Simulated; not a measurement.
# Mg started in the widest void in zincblende BeTe, 65 atoms, charge +2

Wanted: path and barrier of the jump (PBEsol and HSE06).

All numbers are computed with an electronic-structure code (PAW, plane waves).

### Step 1. Starting point

65 atoms (32 Be, 32 Te, 1 Mg); a = 11.209 Å, b = 11.209 Å, c = 11.209 Å, α = 90.00°, β = 90.00°, γ = 90.00°. All atoms were shaken off their sites by about 0.02 Å along each axis. Defect site 1: (0.375, 0.375, 0.375).

Steps to follow: (2) PBEsol relaxation at the single k point (¼, ¼, ¼), on 1 × NVIDIA GB200 with 8 threads of Arm Neoverse-V2; (3) HSE06 single point at the single k point (¼, ¼, ¼), on 1 × NVIDIA GB200 with 8 threads of Arm Neoverse-V2; (4) PBEsol band at the single k point (¼, ¼, ¼), on 1 × NVIDIA GB200 with 8 threads of Arm Neoverse-V2; (5) HSE06 single point at the single k point (¼, ¼, ¼), on 1 × NVIDIA GB200 with 8 threads of Arm Neoverse-V2.

### Step 2. Relaxation of the positions (PBEsol)

in.yaml reads:

```yaml
crystal:
  lattice:
    - [11.209443, 0.000000, 0.000000]
    - [0.000000, 11.209443, 0.000000]
    - [0.000000, 0.000000, 11.209443]
  atoms:
    - { symbol: Be, position: [0.001579, 0.000207, 0.002655] }
    - { symbol: Be, position: [0.004492, 0.999548, 0.500615] }
    - { symbol: Be, position: [0.000893, 0.498598, 0.001440] }
    - { symbol: Be, position: [0.002631, 0.498907, 0.500269] }
    - { symbol: Be, position: [0.502413, 0.000284, 0.997253] }
    - { symbol: Be, position: [0.503772, 0.999923, 0.496989] }
    - { symbol: Be, position: [0.501952, 0.501671, 0.999741] }
    - { symbol: Be, position: [0.500001, 0.498318, 0.501983] }
    - { symbol: Be, position: [0.250519, 0.251111, 0.002444] }
    - { symbol: Be, position: [0.248125, 0.252498, 0.499655] }
    - { symbol: Be, position: [0.251981, 0.752513, 0.999393] }
    - { symbol: Be, position: [0.251201, 0.752399, 0.499517] }
    - { symbol: Be, position: [0.748827, 0.248897, 0.001358] }
    - { symbol: Be, position: [0.750010, 0.248484, 0.498944] }
    - { symbol: Be, position: [0.751163, 0.749660, 0.997104] }
    - { symbol: Be, position: [0.751237, 0.747590, 0.499538] }
    - { symbol: Be, position: [0.248866, 0.997111, 0.252395] }
    - { symbol: Be, position: [0.247711, 0.999297, 0.747857] }
    - { symbol: Be, position: [0.250420, 0.499360, 0.251717] }
    - { symbol: Be, position: [0.249628, 0.503707, 0.751752] }
    - { symbol: Be, position: [0.747976, 0.997263, 0.250592] }
    - { symbol: Be, position: [0.750137, 0.999848, 0.748611] }
    - { symbol: Be, position: [0.747503, 0.499845, 0.250178] }
    - { symbol: Be, position: [0.747167, 0.501654, 0.751459] }
    - { symbol: Be, position: [0.997033, 0.246051, 0.250260] }
    - { symbol: Be, position: [0.001951, 0.252878, 0.748977] }
    - { symbol: Be, position: [0.998860, 0.746154, 0.249621] }
    - { symbol: Be, position: [0.997618, 0.750705, 0.751547] }
    - { symbol: Be, position: [0.497182, 0.247819, 0.249481] }
    - { symbol: Be, position: [0.503643, 0.253913, 0.749186] }
    - { symbol: Be, position: [0.497976, 0.751464, 0.247843] }
    - { symbol: Be, position: [0.498906, 0.748228, 0.750303] }
    - { symbol: Te, position: [0.123852, 0.124688, 0.121952] }
    - { symbol: Te, position: [0.122884, 0.126257, 0.624325] }
    - { symbol: Te, position: [0.123767, 0.623414, 0.126407] }
    - { symbol: Te, position: [0.125765, 0.624313, 0.624267] }
    - { symbol: Te, position: [0.627832, 0.128490, 0.125499] }
    - { symbol: Te, position: [0.626592, 0.124236, 0.626707] }
    - { symbol: Te, position: [0.624814, 0.623042, 0.124810] }
    - { symbol: Te, position: [0.626142, 0.626043, 0.624360] }
    - { symbol: Te, position: [0.373227, 0.374528, 0.122215] }
    - { symbol: Te, position: [0.375228, 0.374605, 0.626148] }
    - { symbol: Te, position: [0.376016, 0.874333, 0.124715] }
    - { symbol: Te, position: [0.374137, 0.876130, 0.623721] }
    - { symbol: Te, position: [0.875086, 0.374281, 0.124870] }
    - { symbol: Te, position: [0.873641, 0.370794, 0.622775] }
    - { symbol: Te, position: [0.874844, 0.874909, 0.126875] }
    - { symbol: Te, position: [0.872592, 0.875077, 0.628122] }
    - { symbol: Te, position: [0.374949, 0.126570, 0.373819] }
    - { symbol: Te, position: [0.372930, 0.124764, 0.874527] }
    - { symbol: Te, position: [0.376422, 0.621440, 0.377845] }
    - { symbol: Te, position: [0.373711, 0.624497, 0.876320] }
    - { symbol: Te, position: [0.874520, 0.122522, 0.376344] }
    - { symbol: Te, position: [0.876353, 0.127450, 0.874848] }
    - { symbol: Te, position: [0.874839, 0.622663, 0.374235] }
    - { symbol: Te, position: [0.876391, 0.625068, 0.873748] }
    - { symbol: Te, position: [0.122872, 0.374675, 0.374404] }
    - { symbol: Te, position: [0.124781, 0.377085, 0.874117] }
    - { symbol: Te, position: [0.124649, 0.875265, 0.374960] }
    - { symbol: Te, position: [0.123839, 0.875546, 0.875037] }
    - { symbol: Te, position: [0.626907, 0.376925, 0.373917] }
    - { symbol: Te, position: [0.623275, 0.378099, 0.875381] }
    - { symbol: Te, position: [0.625617, 0.876575, 0.373916] }
    - { symbol: Te, position: [0.625714, 0.877779, 0.874555] }
    - { symbol: Mg, position: [0.374896, 0.373429, 0.373159] }
  symmetry: { detect: false }
kpoints:
  mp_grid: { grid: [1, 1, 1], shift: [0.25, 0.25, 0.25] }
hamiltonian:
  xc: pbesol
total_charge: 2
scf:
  occupations: { method: fermi_dirac, width: 0.01 }
relax:
  f_tol: 0.03
  max_steps: 80
  escape_saddle: false
  adjacent_minimum: "off"
output:
  forces: true
  eigenvalues: true
  populations: true
  charged_corrections: { epsilon: 9 }
```

On the command line:

```console
> dft run in.yaml --threads 8 --pin off --max-ram 118750MiB --runs-dir r --events-out ev --progress --plain --backend cuda --devices 0, --max-vram 170GiB
```

The log of the run:

```text
Pseudopotentials: kind: paw
Functional definition: PBEsol
  exchange = pbesol_x
  correlation = pbesol_c
Crystal: 65 atoms, lattice volume = 1408.485 Å³
Basis set: ecut = 420 eV, 27609 PW (Γ), exchange–correlation on 150×150×150 points (8 copies of the dense FFT grid, shifted against one another)
Bands: 357, of which v1, the nominal top of the filled ones, is band 292 counted from 1 (291 counted from 0)
Symmetry: 1 space group operations
k-points: 1
Non-local potential: Be, projectors of the file, l = 0: 2, l = 1: 2, l = 2: 1
Non-local potential: Te, projectors of the file, l = 0: 2, l = 1: 2, l = 2: 2, l = 3: 2
Non-local potential: Mg, projectors of the file, l = 0: 3, l = 1: 2, l = 2: 1
PAW form: soft (Blöchl's): semilocal exchange-correlation on the pseudo side does not see the compensation charge
PAW frozen core: Be, regenerated for the run's functional, and the local potential with it (the file was generated under x = pbe(κ = 0.804, μ = 0.2195149727645171), c = pbe(β = 0.06672455060314922))
PAW frozen core: Te, regenerated for the run's functional, and the local potential with it (the file was generated under x = pbe(κ = 0.804, μ = 0.2195149727645171), c = pbe(β = 0.06672455060314922))
PAW frozen core: Mg, regenerated for the run's functional, and the local potential with it (the file was generated under x = pbe(κ = 0.804, μ = 0.2195149727645171), c = pbe(β = 0.06672455060314922))
PAW one-centre angular grid: Be, 110 points (default); XC on 64 Gauss nodes
PAW one-centre angular grid: Te, 590 points (default); XC on 64 Gauss nodes
PAW one-centre angular grid: Mg, 110 points (default); XC on 64 Gauss nodes
Initial density: superposition of atomic densities (neutral atoms scaled as one to the charged cell's electrons: chi_scale 0, normalization atom), corrected by the library's trained network
Initial wavefunctions: pseudopotential atomic-orbital guess
Functional: x = pbesol(κ = 0.804, μ = 0.12345679012345678), c = pbesol(β = 0.046)
SCF iter   1: F=—  HF=-225689.527492 eV  |F-HF|=—  |Δ(HF+E_count)|=         —  Δρ=6.95e-3  dr2=1.24e0  ethr=1.77e-3  ⟨swp⟩=10.0  Hψ=1739  notcnv=0  defer=34
preconditioner: auto → Resta (q_TF=auto, 2.356 Å⁻¹)  ε∞=4.1  [insulator: Δε(μ)=1.996 eV  Ē_g=8.970 eV  σ=0.010 eV  W_gap=1.00  n_scr=304 (ndim 8)  ℏωp=15.8 eV  f_vac=0.009  D(μ)=0.00/eV (n_scr^D=0)  ε∞_Penn≈4.1]
SCF iter   2: F=—  HF=-225689.098783 eV  |F-HF|=—  |Δ(HF+E_count)|=   4.29e-1  Δρ=2.73e-3  dr2=1.68e-1  ethr=2.12e-4  ⟨swp⟩=4.0  Hψ=707  notcnv=0  defer=58
SCF iter   3: F=—  HF=-225689.026352 eV  |F-HF|=—  |Δ(HF+E_count)|=   7.24e-2  Δρ=7.93e-4  dr2=1.05e-2  ethr=2.88e-5  ⟨swp⟩=3.0  Hψ=431  notcnv=0  defer=58
SCF iter   4: F=—  HF=-225689.023806 eV  |F-HF|=—  |Δ(HF+E_count)|=   2.55e-3  Δρ=1.75e-4  dr2=4.95e-4  ethr=1.79e-6  ⟨swp⟩=2.0  Hψ=598  notcnv=0  defer=58
SCF iter   5: F=—  HF=-225689.023760 eV  |F-HF|=—  |Δ(HF+E_count)|=   4.61e-5  Δρ=4.33e-5  dr2=4.06e-5  ethr=8.47e-8  ⟨swp⟩=2.0  Hψ=590  notcnv=0  defer=58
SCF iter   6: F=-225689.023767 eV  HF=-225689.023766 eV  |F-HF|=5.20e-7  |Δ(HF+E_count)|=   6.80e-6  Δρ=1.30e-5  dr2=3.80e-6  ethr=3.85e-9  ⟨swp⟩=13.0  Hψ=1999  notcnv=0
SCF 1 converged in 6 iterations: F = -225689.023767 eV  dr2 = 3.80e-6
relax step   1: F+E_penalty+E_count = -225689.02376687 eV  Δ(F+E_penalty+E_count) = +0.000e0 eV  max|allowed force component| = 9.797e-1 eV/Å  Δτ_max = 0.0000 Å  (6 SCF iters, dr2 threshold 2.25e-5 eV, accepted)
[... 10 lines left out ...]
relax step   2: F+E_penalty+E_count = -225689.58695155 eV  Δ(F+E_penalty+E_count) = -5.632e-1 eV  max|allowed force component| = 5.816e-1 eV/Å  Δτ_max = 0.1944 Å  (5 SCF iters, dr2 threshold 6.00e-5 eV, accepted)
[... 7 lines left out ...]
relax step   3: F+E_penalty+E_count = -225689.85761591 eV  Δ(F+E_penalty+E_count) = -2.707e-1 eV  max|allowed force component| = 7.876e-2 eV/Å  Δτ_max = 0.0877 Å  (5 SCF iters, dr2 threshold 2.11e-5 eV, accepted)
[... 8 lines left out ...]
relax step   4: F+E_penalty+E_count = -225689.86346506 eV  Δ(F+E_penalty+E_count) = -5.849e-3 eV  max|allowed force component| = 4.576e-2 eV/Å  Δτ_max = 0.0193 Å  (6 SCF iters, accepted)
[... 7 lines left out ...]
relax step   5: F+E_penalty+E_count = -225689.86546473 eV  Δ(F+E_penalty+E_count) = -2.000e-3 eV  max|allowed force component| = 1.210e-2 eV/Å  Δτ_max = 0.0104 Å  (5 SCF iters, accepted)
SCF converged after 5 iterations
Free energy (F): -225689.865465 eV
Harris-Foulkes:  -225689.865465 eV  (|F-HF|=1.46e-8)
Internal energy: -225689.865465 eV  (E = F + TS)
E sigma→0 (E₀):  -225689.865465 eV
Fermi energy:    8.427605 eV
--- Per-component energies (eV) ---
  E_band       = -8809.204207
  E_kinetic    = 6476.722528
  E_local      = -45084.641436  (includes V_loc(G=0)·N_el)
  E_nonlocal   = -9592.399444
  E_hartree    = 27840.059823
  E_xc         = -4575.561029
  E_vxc        = -4002.972890  (∫ρ·V_xc dr)
  E_paw        = -148850.721710  (= ΣΔE_a)
  E_vpaw       = -12286.021489  (= ΣTr[D̂ρ^β])
  E_aug_tail   = -0.006361  (compensation charges beyond the density's cutoff)
  E_ewald      = -51915.675788
  E_core_change = 12.357951  (= ΣΔE_core)
  E_smearing   = -0.000000  (= −TS)
  E_closure    = -0.000000  (closes the sum)
  E_deformation_potential = 27.387689  (in the stress; not in F)
  Σ components = -225689.865465   (vs F -225689.865465, Δ=0.00e0)
--- Forces (eV/Å), atoms counted from 1 ---
  atom   1  Be     0.00122919     0.00270606    -0.00299163
  atom   2  Be     0.00168901     0.00186464    -0.00211811
  atom   3  Be     0.00262246     0.00194216    -0.00034064
  atom   4  Be     0.00197725     0.00310052     0.00130595
  atom   5  Be     0.00326389     0.00251298    -0.00075911
  atom   6  Be     0.00543949     0.00163728     0.00270952
  atom   7  Be     0.00500033     0.00519932    -0.00188230
  atom   8  Be     0.00365457     0.00263626    -0.00451482
  atom   9  Be     0.00193294     0.00244009     0.00004086
  atom  10  Be    -0.00104601     0.00301977     0.00181363
  atom  11  Be     0.00218599     0.00245650    -0.00131196
  atom  12  Be     0.00227843     0.00080089     0.00193513
  atom  13  Be     0.00354818     0.00335869     0.00089315
  atom  14  Be     0.00490605     0.00230621     0.00183553
  atom  15  Be     0.00297937     0.00455686    -0.00194419
  atom  16  Be     0.00301015     0.00150921     0.00109833
  atom  17  Be    -0.00013266     0.00186525    -0.00539241
  atom  18  Be     0.00483466     0.00100002    -0.00082958
  atom  19  Be     0.00444397     0.00382683    -0.00363244
  atom  20  Be    -0.00029408     0.00467328    -0.00032649
  atom  21  Be     0.00445034     0.00162310    -0.00079755
  atom  22  Be     0.00484152     0.00193429     0.00104805
  atom  23  Be     0.00527942     0.00561362    -0.00485286
  atom  24  Be     0.00360814     0.00374132    -0.00154520
  atom  25  Be     0.00257083    -0.00067183    -0.00168983
  atom  26  Be     0.00416525     0.00142018     0.00195554
  atom  27  Be     0.00307348     0.00095673    -0.00299189
  atom  28  Be     0.00274433     0.00246904     0.00037094
  atom  29  Be     0.00332236     0.00531207    -0.00419011
  atom  30  Be     0.00592227    -0.00158046     0.00156241
  atom  31  Be     0.00645728     0.00118548    -0.00422615
  atom  32  Be     0.00547032     0.00139469    -0.00153609
  atom  33  Te     0.00169646     0.00203992     0.00488581
  atom  34  Te    -0.00228479    -0.00417509     0.00005023
  atom  35  Te    -0.00551243    -0.00329165     0.00199645
  atom  36  Te    -0.00050865    -0.00134135    -0.00232744
  atom  37  Te    -0.00521245    -0.00600345     0.00028402
  atom  38  Te    -0.00813955     0.00384426    -0.00542937
  atom  39  Te    -0.00335223     0.00000920     0.00005637
  atom  40  Te    -0.00464278    -0.00137816     0.00301430
  atom  41  Te    -0.00843232    -0.00861392     0.00387850
  atom  42  Te     0.00233504    -0.00464414    -0.00614076
  atom  43  Te    -0.00243558    -0.00289570     0.00434805
  atom  44  Te    -0.00310191    -0.00111389     0.00000568
  atom  45  Te    -0.00360788    -0.00049745     0.00218881
  atom  46  Te    -0.00298182    -0.00067348    -0.00073444
  atom  47  Te    -0.00105886    -0.00306121     0.00149233
  atom  48  Te    -0.00504114    -0.00567896    -0.00072752
  atom  49  Te    -0.00100453     0.00403948     0.00043605
  atom  50  Te    -0.00253804    -0.00300304    -0.00063696
  atom  51  Te    -0.00615537    -0.00119880     0.00537672
  atom  52  Te    -0.00305059    -0.00179105     0.00129734
  atom  53  Te    -0.00196207    -0.00317183     0.00010991
  atom  54  Te    -0.00568527    -0.00243569     0.00187310
  atom  55  Te    -0.00275221    -0.00068978     0.00041797
  atom  56  Te    -0.00243994    -0.00256546     0.00019434
  atom  57  Te     0.00301467    -0.00420478    -0.00256463
  atom  58  Te    -0.00193560    -0.00002246    -0.00146754
  atom  59  Te    -0.00153027    -0.00103672     0.00192403
  atom  60  Te    -0.00235933    -0.00544175     0.00409782
  atom  61  Te    -0.00703765    -0.00879566     0.01209757
  atom  62  Te    -0.00493768    -0.00157015     0.00064830
  atom  63  Te    -0.00499286    -0.00103140    -0.00059646
  atom  64  Te    -0.00384589    -0.00227840    -0.00057179
  atom  65  Mg    -0.00403804    -0.00415135     0.00185793
  max |Σ_I F_I| component: 1.03e-4 eV/Å
--- Charged-cell corrections in eV (Makov–Payne, q = +2.000 e, ε = 9.000) ---
  F (periodic)     = -225689.865465  (uncorrected; the corrections below are reported, never added to it)
  E_corr1          = +0.809954  (monopole, q²α_M/2εL)
  F Makov-Payne    = -225689.055511  (F + E_corr1; no measured alignment; for a localised charge, not one spread in a band: unchecked)
--- Band table (eV) ---
  k-point 0: bands = [... 280 lower levels ..., "6.4251", "6.4902", "6.5853", "6.5873", "6.6620", "6.6763", "6.6766", "6.8970", "6.8980", "6.9440", "7.3849", "7.3871", "9.4622", "9.8541", "9.8542", "10.1392", "10.2252", "10.2260", "10.3889", "10.6007", "10.6488", "10.6493", "10.8011", "10.8023", ... 53 higher levels ...]
--- Relaxed structure (5 steps of the walk, 5 accepted, 0 SCFs on fresh bases) ---
  F+E_penalty+E_count = -225689.86546473 eV   max|allowed force component| = 1.210e-2 eV/Å
  atoms:
    - { symbol: Be, position: [-0.0015359598055372879, -0.0016216611267068255, -0.0015343842132063907] }
    - { symbol: Be, position: [-0.00141339170348601, 0.9986061458438064, 0.49921452912559255] }
[... 5 atoms left out ...]
    - { symbol: Be, position: [0.508229639385008, 0.508241371583571, 0.5083159244913327] }
[... 1 atom left out ...]
    - { symbol: Be, position: [0.24264121649784065, 0.2425411078753109, 0.5066960508622703] }
[... 8 atoms left out ...]
    - { symbol: Be, position: [0.24243281652320897, 0.506790589038532, 0.24254847547636355] }
[... 9 atoms left out ...]
    - { symbol: Be, position: [0.5067956707142145, 0.24242066735253442, 0.24253348117773563] }
[... 12 atoms left out ...]
    - { symbol: Te, position: [0.37559659781998683, 0.3756854999640895, 0.6303197105418217] }
[... 6 atoms left out ...]
    - { symbol: Te, position: [0.37437040917001124, 0.11960244195184846, 0.37427797967691306] }
[... 1 atom left out ...]
    - { symbol: Te, position: [0.3756557634966635, 0.6303435963187214, 0.3755565076723644] }
[... 9 atoms left out ...]
    - { symbol: Te, position: [0.6303657377098066, 0.3756696902896406, 0.3754779661141598] }
[... 3 atoms left out ...]
    - { symbol: Mg, position: [0.3752553391539105, 0.3752392955396659, 0.37503728206822545] }
--- Löwdin populations: 65 sites ---
  site symbol       q [e]
     0     Be      0.6867
     1     Be      0.6864
     2     Be      0.6864
     3     Be      0.6886
     4     Be      0.6864
     5     Be      0.6886
     6     Be      0.6886
     7     Be      0.7254
     8     Be      0.6874
     9     Be      0.7201
    10     Be      0.6876
    11     Be      0.6883
    12     Be      0.6875
    13     Be      0.6883
    14     Be      0.6875
    15     Be      0.6869
    16     Be      0.6874
    17     Be      0.6876
    18     Be      0.7202
    19     Be      0.6882
    20     Be      0.6875
    21     Be      0.6875
    22     Be      0.6882
    23     Be      0.6868
    24     Be      0.6874
    25     Be      0.6875
    26     Be      0.6876
    27     Be      0.6875
    28     Be      0.7202
    29     Be      0.6882
    30     Be      0.6883
    31     Be      0.6869
    32     Te     16.8934
    33     Te     16.8874
    34     Te     16.8874
    35     Te     16.8939
    36     Te     16.8874
    37     Te     16.8938
    38     Te     16.8939
    39     Te     16.8867
    40     Te     16.8808
    41     Te     16.8798
    42     Te     16.8930
    43     Te     16.8932
    44     Te     16.8930
    45     Te     16.8932
    46     Te     16.8989
    47     Te     16.8978
    48     Te     16.8805
    49     Te     16.8931
    50     Te     16.8802
    51     Te     16.8931
    52     Te     16.8931
    53     Te     16.8990
    54     Te     16.8931
    55     Te     16.8978
    56     Te     16.8806
    57     Te     16.8930
    58     Te     16.8930
    59     Te     16.8990
    60     Te     16.8800
    61     Te     16.8931
    62     Te     16.8931
    63     Te     16.8978
    64     Mg      8.6720
  spilling = 0.021708 (of n_electrons = 584.000000)
```

Run time: 4.2 s. Hardware: 1 × NVIDIA GB200 with 8 threads of Arm Neoverse-V2, shared host; peak host memory 2 GiB.

The walk:

```tsv
accepted step	energy change (eV)	largest force component (eV/Å)	SCF cycles
1	0.000	0.980	6
2	-0.563	0.582	5
3	-0.834	0.079	5
4	-0.840	0.046	6
5	-0.842	0.012	5
```

Largest shifts, less the median shift:

```tsv
atom	shift (Å)	dx	dy	dz
Be8	0.163	0.094	0.113	0.070
Be19	0.160	-0.088	0.085	-0.104
Be10	0.147	-0.060	-0.110	0.078
Be29	0.147	0.109	-0.059	-0.079
Te51	0.105	-0.007	0.102	-0.026
Be9	0.099	-0.050	-0.057	-0.063
Te37	0.087	0.008	-0.074	-0.044
Be30	0.085	-0.004	-0.078	0.033
```

The shell about the placed atom Mg65 (Å):

```tsv
atom	before (Å)	after (Å)	own shift (Å)
Be19	2.407	2.568	0.160
Be29	2.405	2.568	0.146
Be10	2.422	2.569	0.150
Be8	2.452	2.584	0.161
Te51	2.781	2.860	0.103
Te61	2.825	2.860	0.045
Te42	2.836	2.862	0.048
Te41	2.813	2.863	0.032
```

Spacing of the frontier levels at the single k point (¼, ¼, ¼): 2.08 eV (7.387 to 9.462 eV).

[end of part 1 of 2]
